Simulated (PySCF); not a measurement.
# MnH₁₂O₆ (+3): ligand-field states, part 2 of 2

PySCF 2.14.0. Atoms count from 0. The steps go on from the part before.

## 5. Ligand-field states: state-averaged CASSCF (axial bond length × 1.05)

The job: settings as JSON, then the geometry in Å.

```
{"job": {"kind": "lf", "basis": {"metal": "x2c-TZVPall", "ligand": "x2c-SVPall"}, "nevpt": true, "reuse": true}, "charge": 3, "metal": "Mn", "open_shell": "d4"}
Mn     0.000000     0.000000     0.000000
O      0.000000     0.000000     2.105200
H      0.775000     0.000000     2.680200
H     -0.775000     0.000000     2.680200
O      0.000000     0.000000    -2.105200
H      0.775000     0.000000    -2.680200
H     -0.775000     0.000000    -2.680200
O      2.005000     0.000000     0.000000
H      2.580000     0.775000     0.000000
H      2.580000    -0.775000     0.000000
O     -2.005000     0.000000     0.000000
H     -2.580000     0.775000     0.000000
H     -2.580000    -0.775000     0.000000
O      0.000000     2.005000     0.000000
H      0.000000     2.580000     0.775000
H      0.000000     2.580000    -0.775000
O     -0.000000    -2.005000     0.000000
H     -0.000000    -2.580000     0.775000
H     -0.000000    -2.580000    -0.775000
```

Method: state-averaged CASSCF of the metal d shell, SC-NEVPT2 on the averaged canonical orbitals, state-interaction spin-orbit coupling.

Output:

```text
basis functions 192, electrons 82, active (4e, 5o)
start from the orbitals of the previous structure
stage 1: DIIS on the effective Fock matrix, level shift 0.30
cycle   1  E = -1610.2752835247  dE = -1.610e+03  max|g| = 3.104e+00
cycle   2  E = -1612.2284926654  dE = -1.953e+00  max|g| = 2.971e-01
cycle   3  E = -1612.3047034578  dE = -7.621e-02  max|g| = 1.085e-01
cycle   4  E = -1612.2424003457  dE =  6.230e-02  max|g| = 2.576e-01
cycle   5  E = -1612.1318682845  dE =  1.105e-01  max|g| = 4.685e-01
cycle   6  E = -1611.7458297479  dE =  3.860e-01  max|g| = 9.305e-01
cycle   7  E = -1611.0753648063  dE =  6.705e-01  max|g| = 1.340e+00
cycle   8  E = -1610.0219056593  dE =  1.053e+00  max|g| = 1.744e+00
cycle   9  E = -1609.0963917054  dE =  9.255e-01  max|g| = 1.658e+00
cycle  10  E = -1608.6181101371  dE =  4.783e-01  max|g| = 1.528e+00
cycle  11  E = -1608.4828213613  dE =  1.353e-01  max|g| = 1.559e+00
cycle  12  E = -1608.5293893497  dE = -4.657e-02  max|g| = 1.567e+00
cycle  13  E = -1608.9542454350  dE = -4.249e-01  max|g| = 1.432e+00
cycle  14  E = -1609.4614231442  dE = -5.072e-01  max|g| = 1.442e+00
cycle  15  E = -1609.7413690460  dE = -2.799e-01  max|g| = 1.558e+00
stage 2: quasi-Newton rotations from the point of smallest gradient
cycle  17  E = -1612.3210605492  dE = -1.636e-02  max|g| = 2.580e-02
cycle  18  E = -1612.3223628233  dE = -1.302e-03  max|g| = 1.236e-02
cycle  19  E = -1612.3225751374  dE = -2.123e-04  max|g| = 2.067e-03
cycle  20  E = -1612.3225806416  dE = -5.504e-06  max|g| = 6.528e-04
cycle  21  E = -1612.3225812824  dE = -6.407e-07  max|g| = 2.837e-04
cycle  22  E = -1612.3225813609  dE = -7.854e-08  max|g| = 3.479e-05
cycle  23  E = -1612.3225813643  dE = -3.385e-09  max|g| = 1.041e-05
cycle  24  E = -1612.3225813646  dE = -2.597e-10  max|g| = 3.806e-06
converged average energy = -1612.3225813646

 mult deg   label        CASSCF/cm-1   NEVPT2/cm-1
   5   1   5Ag                 0.0           0.0
   5   1   5Ag              2965.9        3349.1
   3   1   3B3g            14908.0       11176.8
   3   1   3B2g            15384.4       11895.7
   3   1   3B1g            15399.8       11926.3
   5   1   5B1g            12952.9       15582.6
   5   1   5B2g            13136.9       15710.5
   5   1   5B3g            13778.5       16572.2
   3   1   3Ag             22693.6       21836.1
   1   1   1B3g            26387.4       21894.8
   1   1   1B1g            26901.8       22399.9
   3   1   3B1g            24301.7       22548.4
   1   1   1B2g            26846.0       22585.0
   3   1   3B3g            24549.3       22918.1
   3   1   3B2g            24993.0       23541.4
   3   1   3Ag             24318.0       23702.8
   1   1   1Ag             27510.4       24008.0
   1   1   1Ag             28091.5       24855.9
   3   1   3B2g            26265.1       24905.2
   3   1   3B1g            26752.8       25523.1
   3   1   3B3g            26711.3       25549.1
   3   1   3Ag             27985.9       26009.4
   3   1   3Ag             28686.5       26481.9
   1   1   1Ag             33238.1       28763.9
   3   1   3Ag             32102.5       29723.7
   3   1   3Ag             33010.2       30691.2
   1   1   1B3g            34495.9       32376.2
   1   1   1B2g            34737.4       32707.5
   1   1   1Ag             35016.1       33869.3
   1   1   1B1g            36028.1       34166.7
   3   1   3B2g            35465.8       34483.8
   3   1   3B3g            35877.9       35125.9
   1   1   1B1g            37201.6       35249.9
   3   1   3B2g            34383.4       35329.6
   3   1   3B1g            34645.5       35357.3
   1   1   1B2g            37490.8       35568.3
   3   1   3B3g            34892.1       35980.4
   1   1   1B3g            37785.4       35996.4
   3   1   3B1g            35593.8       36281.1
   3   1   3B2g            35931.8       36705.4
   3   1   3B3g            36492.0       37434.2
   1   1   1Ag             41593.6       38284.5
   3   1   3B1g            38342.5       38450.8
   1   1   1Ag             41988.0       38567.6
   3   1   3B2g            44414.4       41121.2
   3   1   3Ag             43129.2       41162.5
   3   1   3B3g            44481.6       41242.5
   3   1   3B1g            44564.0       42182.8
   3   1   3Ag             43921.6       42315.4
   3   1   3B2g            42167.4       42357.6
   3   1   3B1g            42521.7       42499.9
   3   1   3B3g            42366.7       42687.3
   1   1   1Ag             46046.0       44525.7
   3   1   3B1g            44204.8       44630.8
   1   1   1B2g            45179.5       46036.4
   1   1   1B3g            45738.8       46803.3
   1   1   1B1g            45841.8       46863.0
   1   1   1Ag             48520.7       46884.4
   3   1   3B3g            45650.2       47132.9
   3   1   3B2g            45887.4       47367.8

spin-orbit levels / cm-1
      0.00  x1  5Ag 1.00
      0.08  x1  5Ag 1.00
     12.56  x1  5Ag 1.00
     13.30  x1  5Ag 1.00
     17.24  x1  5Ag 1.00
   3341.90  x1  5Ag 1.00
   3347.13  x1  5Ag 1.00
   3347.45  x1  5Ag 1.00
   3363.23  x1  5Ag 1.00
   3363.28  x1  5Ag 1.00
  11150.34  x1  3B3g 0.93 3B2g 0.04
  11180.31  x1  3B3g 0.97
  11185.50  x1  3B3g 0.98
  11830.57  x1  3B2g 0.58 3B1g 0.42
  11861.36  x1  3B2g 0.53 3B1g 0.40 3B3g 0.07
  11935.29  x1  3B2g 0.97
  11962.27  x1  3B1g 0.98
  12034.60  x1  3B1g 0.58 3B2g 0.42
  12048.78  x1  3B1g 0.57 3B2g 0.43
  15477.83  x1  5B1g 0.68 5B2g 0.32
  15477.91  x1  5B1g 0.68 5B2g 0.31
  15535.64  x1  5B1g 0.82 5B2g 0.16
  15538.20  x1  5B1g 0.77 5B2g 0.22
  15571.21  x1  5B1g 0.97
  15692.05  x1  5B2g 0.96 5B3g 0.03
  15715.34  x1  5B2g 0.80 5B1g 0.15 5B3g 0.05
  15759.15  x1  5B2g 0.77 5B1g 0.22
  15818.24  x1  5B2g 0.67 5B1g 0.32
  15819.80  x1  5B2g 0.68 5B1g 0.30
  16592.88  x1  5B3g 0.98
```

Wall time 21 s (1 thread of Arm Neoverse V1, shared host); peak memory 0.49 GiB.

In short:

```
             quantity     value
spin-orbit constant ζ  344 cm⁻¹
```

Powder susceptibility:

```
T (K)  χT (cm³ K/mol)  μ(eff)
    2           2.139    4.13
   20           2.872    4.79
  100           2.948    4.86
  300           2.962    4.87
```

## 6. Ligand-field states: state-averaged CASSCF (axial bond length × 1.1)

Settings changed since step 5:

```diff
@@ -2,8 +2,8 @@
 Mn     0.000000     0.000000     0.000000
-O      0.000000     0.000000     2.105200
-H      0.775000     0.000000     2.680200
-H     -0.775000     0.000000     2.680200
-O      0.000000     0.000000    -2.105200
-H      0.775000     0.000000    -2.680200
-H     -0.775000     0.000000    -2.680200
+O      0.000000     0.000000     2.205500
+H      0.775000     0.000000     2.780500
+H     -0.775000     0.000000     2.780500
+O      0.000000     0.000000    -2.205500
+H      0.775000     0.000000    -2.780500
+H     -0.775000     0.000000    -2.780500
 O      2.005000     0.000000     0.000000
```

With the program's defaults for keys left out, this is: state-averaged CASSCF of the metal d shell, SC-NEVPT2 on the averaged canonical orbitals, state-interaction spin-orbit coupling.

Output:

```text
basis functions 192, electrons 82, active (4e, 5o)
start from the orbitals of the previous structure
stage 1: DIIS on the effective Fock matrix, level shift 0.30
cycle   1  E = -1612.0291865743  dE = -1.612e+03  max|g| = 9.262e-01
cycle   2  E = -1612.3034635236  dE = -2.743e-01  max|g| = 1.140e-01
cycle   3  E = -1612.3119303654  dE = -8.467e-03  max|g| = 1.042e-01
cycle   4  E = -1612.2977339519  dE =  1.420e-02  max|g| = 1.745e-01
cycle   5  E = -1612.2661784498  dE =  3.156e-02  max|g| = 2.895e-01
cycle   6  E = -1612.1766125436  dE =  8.957e-02  max|g| = 4.909e-01
cycle   7  E = -1611.9866503487  dE =  1.900e-01  max|g| = 7.161e-01
cycle   8  E = -1611.7091482236  dE =  2.775e-01  max|g| = 6.183e-01
cycle   9  E = -1611.5526960739  dE =  1.565e-01  max|g| = 6.182e-01
cycle  10  E = -1611.4184302684  dE =  1.343e-01  max|g| = 6.888e-01
cycle  11  E = -1611.0418247238  dE =  3.766e-01  max|g| = 1.270e+00
cycle  12  E = -1610.1769779483  dE =  8.648e-01  max|g| = 1.775e+00
cycle  13  E = -1609.2731608522  dE =  9.038e-01  max|g| = 1.735e+00
cycle  14  E = -1608.6748330341  dE =  5.983e-01  max|g| = 1.970e+00
cycle  15  E = -1608.2808461120  dE =  3.940e-01  max|g| = 2.141e+00
stage 2: quasi-Newton rotations from the point of smallest gradient
cycle  17  E = -1612.3184782958  dE = -6.548e-03  max|g| = 2.460e-02
cycle  18  E = -1612.3194122595  dE = -9.340e-04  max|g| = 1.651e-02
cycle  19  E = -1612.3195680055  dE = -1.557e-04  max|g| = 2.614e-03
cycle  20  E = -1612.3195743957  dE = -6.390e-06  max|g| = 4.928e-04
cycle  21  E = -1612.3195751041  dE = -7.084e-07  max|g| = 2.602e-04
cycle  22  E = -1612.3195751845  dE = -8.044e-08  max|g| = 4.055e-05
cycle  23  E = -1612.3195751888  dE = -4.273e-09  max|g| = 2.000e-05
cycle  24  E = -1612.3195751891  dE = -2.829e-10  max|g| = 5.262e-06
converged average energy = -1612.3195751891

 mult deg   label        CASSCF/cm-1   NEVPT2/cm-1
   5   1   5Ag                 0.0           0.0
   5   1   5Ag              5412.6        6163.1
   3   1   3B3g            16653.5       13158.5
   3   1   3B2g            17453.1       14388.5
   3   1   3B1g            17483.9       14458.4
   5   1   5B1g            13078.3       15745.6
   5   1   5B2g            13456.2       16014.2
   5   1   5B3g            14564.9       17518.0
   3   1   3Ag             22990.7       22091.6
   3   1   3B1g            24783.4       22870.7
   3   1   3B3g            24913.4       23244.9
   1   1   1B3g            28088.1       23928.1
   3   1   3B2g            25658.3       24285.5
   1   1   1B1g            29001.1       24757.4
   3   1   3Ag             25542.3       24780.0
   1   1   1B2g            28841.5       25102.1
   1   1   1Ag             29053.9       25862.9
   3   1   3Ag             28729.7       26629.7
   3   1   3B2g            28020.5       26948.5
   1   1   1Ag             29972.2       27255.3
   3   1   3B1g            28464.7       27517.4
   3   1   3B3g            28786.5       28059.9
   3   1   3Ag             30250.1       28548.3
   1   1   1Ag             34681.7       30439.4
   3   1   3Ag             33522.4       31747.8
   1   1   1B3g            34854.2       32614.8
   3   1   3Ag             34990.0       33235.7
   1   1   1B2g            35380.3       33305.5
   3   1   3B2g            34055.1       34494.9
   3   1   3B2g            35451.4       34540.2
   1   1   1Ag             36207.7       34883.6
   1   1   1B1g            37245.5       35147.2
   3   1   3B3g            36170.5       35620.1
   3   1   3B3g            34974.8       35768.1
   3   1   3B1g            35110.5       36031.0
   3   1   3B1g            35816.7       36602.7
   1   1   1B2g            38863.1       37193.4
   3   1   3B2g            36437.1       37324.9
   1   1   1B1g            38757.7       37402.0
   1   1   1B3g            39494.0       38106.4
   3   1   3B3g            37401.1       38633.2
   1   1   1Ag             42165.0       39621.7
   3   1   3B1g            40156.6       40472.3
   1   1   1Ag             43463.7       40489.6
   3   1   3Ag             43598.7       41424.2
   3   1   3B1g            45669.4       42337.0
   3   1   3B2g            42121.1       42475.0
   3   1   3B2g            45350.9       42622.8
   3   1   3B3g            42301.2       42791.0
   3   1   3B1g            42868.7       42800.5
   3   1   3B3g            45497.6       43119.5
   3   1   3Ag             44933.5       43415.8
   1   1   1Ag             45721.6       43513.4
   3   1   3B1g            43430.5       44980.1
   1   1   1B2g            45263.7       45987.1
   3   1   3B3g            46148.7       47135.6
   1   1   1B3g            46209.1       47295.5
   1   1   1B1g            46392.4       47418.4
   1   1   1Ag             49355.6       47526.4
   3   1   3B2g            46507.1       47762.1

spin-orbit levels / cm-1
      0.00  x1  5Ag 1.00
      0.06  x1  5Ag 1.00
     11.23  x1  5Ag 1.00
     12.02  x1  5Ag 1.00
     15.50  x1  5Ag 1.00
   6150.16  x1  5Ag 1.00
   6155.45  x1  5Ag 1.00
   6156.54  x1  5Ag 1.00
   6173.17  x1  5Ag 1.00
   6173.22  x1  5Ag 1.00
  13149.12  x1  3B3g 0.98
  13165.11  x1  3B3g 0.99
  13170.52  x1  3B3g 0.99
  14347.51  x1  3B2g 0.69 3B1g 0.30
  14355.72  x1  3B2g 0.66 3B1g 0.31
  14415.88  x1  3B2g 0.99
  14481.74  x1  3B1g 0.99
  14532.41  x1  3B1g 0.69 3B2g 0.30
  14546.89  x1  3B1g 0.68 3B2g 0.32
  15673.93  x1  5B1g 0.82 5B2g 0.18
  15674.05  x1  5B1g 0.81 5B2g 0.18
  15719.64  x1  5B1g 0.93 5B2g 0.06
  15726.84  x1  5B1g 0.91 5B2g 0.08
  15744.60  x1  5B1g 0.99
  16007.26  x1  5B2g 0.98
  16022.47  x1  5B2g 0.92 5B1g 0.06
  16043.97  x1  5B2g 0.91 5B1g 0.09
  16092.69  x1  5B2g 0.81 5B1g 0.18
  16093.69  x1  5B2g 0.81 5B1g 0.18
  17531.15  x1  5B3g 0.99
```

Wall time 20 s (1 thread of Arm Neoverse V1, shared host); peak memory 0.49 GiB.

In short:

```
             quantity     value
spin-orbit constant ζ  345 cm⁻¹
```

Powder susceptibility:

```
T (K)  χT (cm³ K/mol)  μ(eff)
    2           2.164    4.16
   20           2.886    4.80
  100           2.950    4.86
  300           2.963    4.87
```

## 7. Ligand-field states: state-averaged CASSCF (axial bond length × 1.2)

Settings changed since step 6:

```diff
@@ -2,8 +2,8 @@
 Mn     0.000000     0.000000     0.000000
-O      0.000000     0.000000     2.205500
-H      0.775000     0.000000     2.780500
-H     -0.775000     0.000000     2.780500
-O      0.000000     0.000000    -2.205500
-H      0.775000     0.000000    -2.780500
-H     -0.775000     0.000000    -2.780500
+O      0.000000     0.000000     2.406000
+H      0.775000     0.000000     2.981000
+H     -0.775000     0.000000     2.981000
+O      0.000000     0.000000    -2.406000
+H      0.775000     0.000000    -2.981000
+H     -0.775000     0.000000    -2.981000
 O      2.005000     0.000000     0.000000
```

Method: state-averaged CASSCF of the metal d shell, SC-NEVPT2 on the averaged canonical orbitals, state-interaction spin-orbit coupling.

Output:

```text
basis functions 192, electrons 82, active (4e, 5o)
start from the orbitals of the previous structure
stage 1: DIIS on the effective Fock matrix, level shift 0.30
cycle   1  E = -1611.7200837779  dE = -1.612e+03  max|g| = 1.157e+00
cycle   2  E = -1612.2590924114  dE = -5.390e-01  max|g| = 1.992e-01
cycle   3  E = -1612.1949768110  dE =  6.412e-02  max|g| = 4.667e-01
cycle   4  E = -1612.1723654718  dE =  2.261e-02  max|g| = 4.941e-01
cycle   5  E = -1612.2106398167  dE = -3.827e-02  max|g| = 3.947e-01
cycle   6  E = -1612.2647435949  dE = -5.410e-02  max|g| = 2.160e-01
cycle   7  E = -1612.2629356717  dE =  1.808e-03  max|g| = 2.335e-01
cycle   8  E = -1612.2323798801  dE =  3.056e-02  max|g| = 3.027e-01
cycle   9  E = -1612.2278426034  dE =  4.537e-03  max|g| = 2.893e-01
cycle  10  E = -1612.2467035190  dE = -1.886e-02  max|g| = 2.254e-01
cycle  11  E = -1612.2734874850  dE = -2.678e-02  max|g| = 1.471e-01
cycle  12  E = -1612.1951019197  dE =  7.839e-02  max|g| = 3.793e-01
cycle  13  E = -1612.0363107473  dE =  1.588e-01  max|g| = 6.020e-01
cycle  14  E = -1611.9617900407  dE =  7.452e-02  max|g| = 6.494e-01
cycle  15  E = -1611.8141057647  dE =  1.477e-01  max|g| = 6.438e-01
stage 2: quasi-Newton rotations from the point of smallest gradient
cycle  17  E = -1612.3002521688  dE = -2.676e-02  max|g| = 5.623e-02
cycle  18  E = -1612.3033021224  dE = -3.050e-03  max|g| = 2.082e-02
cycle  19  E = -1612.3035550662  dE = -2.529e-04  max|g| = 2.614e-03
cycle  20  E = -1612.3035664278  dE = -1.136e-05  max|g| = 1.128e-03
cycle  21  E = -1612.3035681078  dE = -1.680e-06  max|g| = 2.033e-04
cycle  22  E = -1612.3035681777  dE = -6.985e-08  max|g| = 6.651e-05
cycle  23  E = -1612.3035681860  dE = -8.385e-09  max|g| = 2.596e-05
cycle  24  E = -1612.3035681867  dE = -6.366e-10  max|g| = 4.677e-06
converged average energy = -1612.3035681867

 mult deg   label        CASSCF/cm-1   NEVPT2/cm-1
   5   1   5Ag                 0.0           0.0
   5   1   5Ag              9106.9       10512.7
   5   1   5B1g            13320.1       16065.7
   3   1   3B3g            19124.6       16123.1
   5   1   5B2g            14092.6       16635.4
   3   1   3B2g            20268.3       17959.3
   3   1   3B1g            20305.1       18080.5
   5   1   5B3g            15806.4       18999.7
   3   1   3Ag             23308.5       22356.9
   3   1   3B1g            25558.6       23313.3
   3   1   3B3g            25442.5       23682.0
   3   1   3B2g            26523.9       25194.6
   3   1   3Ag             26544.4       25369.6
   1   1   1B3g            30436.7       26984.1
   3   1   3Ag             29430.8       27109.1
   1   1   1B1g            31971.5       28141.2
   1   1   1Ag             31046.2       28422.5
   1   1   1B2g            31450.5       28689.8
   3   1   3B2g            30413.1       29685.2
   3   1   3B1g            30744.6       30124.2
   1   1   1Ag             32152.7       30227.0
   3   1   3B3g            31566.4       31433.8
   3   1   3B2g            32875.5       32335.5
   1   1   1Ag             36564.3       32531.1
   3   1   3Ag             33192.9       32535.8
   1   1   1B3g            35366.4       32839.7
   1   1   1B2g            36290.0       33984.9
   3   1   3B3g            34205.6       34230.5
   3   1   3Ag             35918.1       35098.1
   3   1   3B2g            36193.0       35629.0
   1   1   1B1g            38464.0       36198.1
   1   1   1Ag             38260.2       36572.2
   3   1   3B1g            35670.0       36870.8
   3   1   3Ag             37870.5       37080.0
   3   1   3B1g            36178.6       37183.9
   3   1   3B3g            37382.9       37428.8
   3   1   3B2g            37229.2       38231.6
   1   1   1B2g            40672.1       39312.0
   1   1   1Ag             41652.7       39641.6
   3   1   3B3g            38669.8       40292.8
   1   1   1B1g            41216.3       40494.6
   1   1   1B3g            41770.1       40943.4
   3   1   3B1g            41507.5       42257.3
   3   1   3Ag             44705.1       42294.5
   3   1   3B3g            41915.0       42436.6
   3   1   3B2g            41955.9       42507.9
   1   1   1Ag             45188.8       42770.8
   3   1   3B1g            43314.5       43771.3
   3   1   3B1g            43458.0       44001.1
   1   1   1Ag             46680.6       44490.0
   3   1   3B1g            47660.6       44694.2
   3   1   3B2g            46619.8       44972.4
   3   1   3Ag             46594.5       45200.1
   1   1   1B2g            45450.3       45816.6
   3   1   3B3g            47483.6       46399.8
   3   1   3B3g            46711.8       46945.6
   1   1   1B3g            46822.5       47732.1
   1   1   1B1g            47194.4       48134.5
   3   1   3B2g            47616.9       48160.9
   1   1   1Ag             50951.5       48773.9

spin-orbit levels / cm-1
      0.00  x1  5Ag 1.00
      0.05  x1  5Ag 1.00
     10.16  x1  5Ag 1.00
     10.88  x1  5Ag 1.00
     14.03  x1  5Ag 1.00
  10488.86  x1  5Ag 0.99
  10494.12  x1  5Ag 0.99
  10497.92  x1  5Ag 1.00
  10516.64  x1  5Ag 1.00
  10516.86  x1  5Ag 1.00
  16024.11  x1  5B1g 0.91 5B2g 0.06
  16024.49  x1  5B1g 0.91 5B2g 0.06
  16050.62  x1  5B1g 0.84 3B3g 0.14
  16052.70  x1  5B1g 0.98
  16062.25  x1  5B1g 0.91 3B3g 0.08
  16130.27  x1  3B3g 0.85 5B1g 0.14
  16136.26  x1  3B3g 0.97
  16137.85  x1  3B3g 0.89 5B1g 0.10
  16634.33  x1  5B2g 0.99
  16640.62  x1  5B2g 0.97
  16655.16  x1  5B2g 0.97
  16682.79  x1  5B2g 0.93 5B1g 0.07
  16683.91  x1  5B2g 0.93 5B1g 0.07
  17952.46  x1  3B2g 0.85 3B1g 0.14
  17953.84  x1  3B2g 0.90 3B1g 0.10
  17977.02  x1  3B2g 0.99
  18094.40  x1  3B1g 0.99
  18107.58  x1  3B1g 0.89 3B2g 0.10
  18121.74  x1  3B1g 0.86 3B2g 0.14
  19008.72  x1  5B3g 0.99
```

It took 20 s on 1 thread of Arm Neoverse V1, shared host; peak memory 0.49 GiB.

In short:

```
             quantity     value
spin-orbit constant ζ  345 cm⁻¹
```

Powder susceptibility:

```
T (K)  χT (cm³ K/mol)  μ(eff)
    2           2.191    4.19
   20           2.899    4.82
  100           2.953    4.86
  300           2.965    4.87
```

## 8. Ligand field across the series

From the NEVPT2 states (cm⁻¹; the spread is that of the fitted one-electron ligand-field levels):

```
step                   setting  ground state    next state  orbital spread  Racah B    ζ  μ(eff), 300 K
   2                  as given           5Eg   3Tg at 8802           14008     1000  344           4.86
   3   axial bond length × 0.9           5Ag   5Ag at 8695           21884     1012  341           4.88
   4  axial bond length × 0.95           5Ag   5Ag at 3986           17551     1004  342           4.87
   5  axial bond length × 1.05           5Ag   5Ag at 3349           14865     1002  344           4.87
   6   axial bond length × 1.1           5Ag   5Ag at 6163           15608     1005  345           4.87
   7   axial bond length × 1.2           5Ag  5Ag at 10513           16816     1011  345           4.87
```

## 9. Results

What follows sums up all 2 parts.

| quantity | value |
| --- | --- |
| spin-orbit constant ζ (step 2, state-averaged CASSCF) | 344 cm⁻¹ |
| ground multiplicity, μ(eff) at 300 K (step 2, 6 donors at 2.00 Å) | 5, 4.86 μB |
| ground multiplicity, μ(eff) at 300 K (step 3, 6 donors at 1.80 to 2.00 Å) | 5, 4.88 μB |
| ground multiplicity, μ(eff) at 300 K (step 4, 6 donors at 1.90 to 2.00 Å) | 5, 4.87 μB |
| ground multiplicity, μ(eff) at 300 K (step 5, 6 donors at 2.00 to 2.11 Å) | 5, 4.87 μB |
| ground multiplicity, μ(eff) at 300 K (step 6, 6 donors at 2.00 to 2.21 Å) | 5, 4.87 μB |
| ground multiplicity, μ(eff) at 300 K (step 7, 6 donors at 2.00 to 2.41 Å) | 5, 4.87 μB |

In words: In step 2, χT goes from 0.73 at 2 K to 2.96 cm³ K/mol at 300 K, as higher levels fill or mix in. The spread of the ligand-field levels runs from 14008 cm⁻¹ (as given) to 21884 cm⁻¹ (axial bond length × 0.9); μ(eff) at 300 K: 4.86 to 4.88 μB.
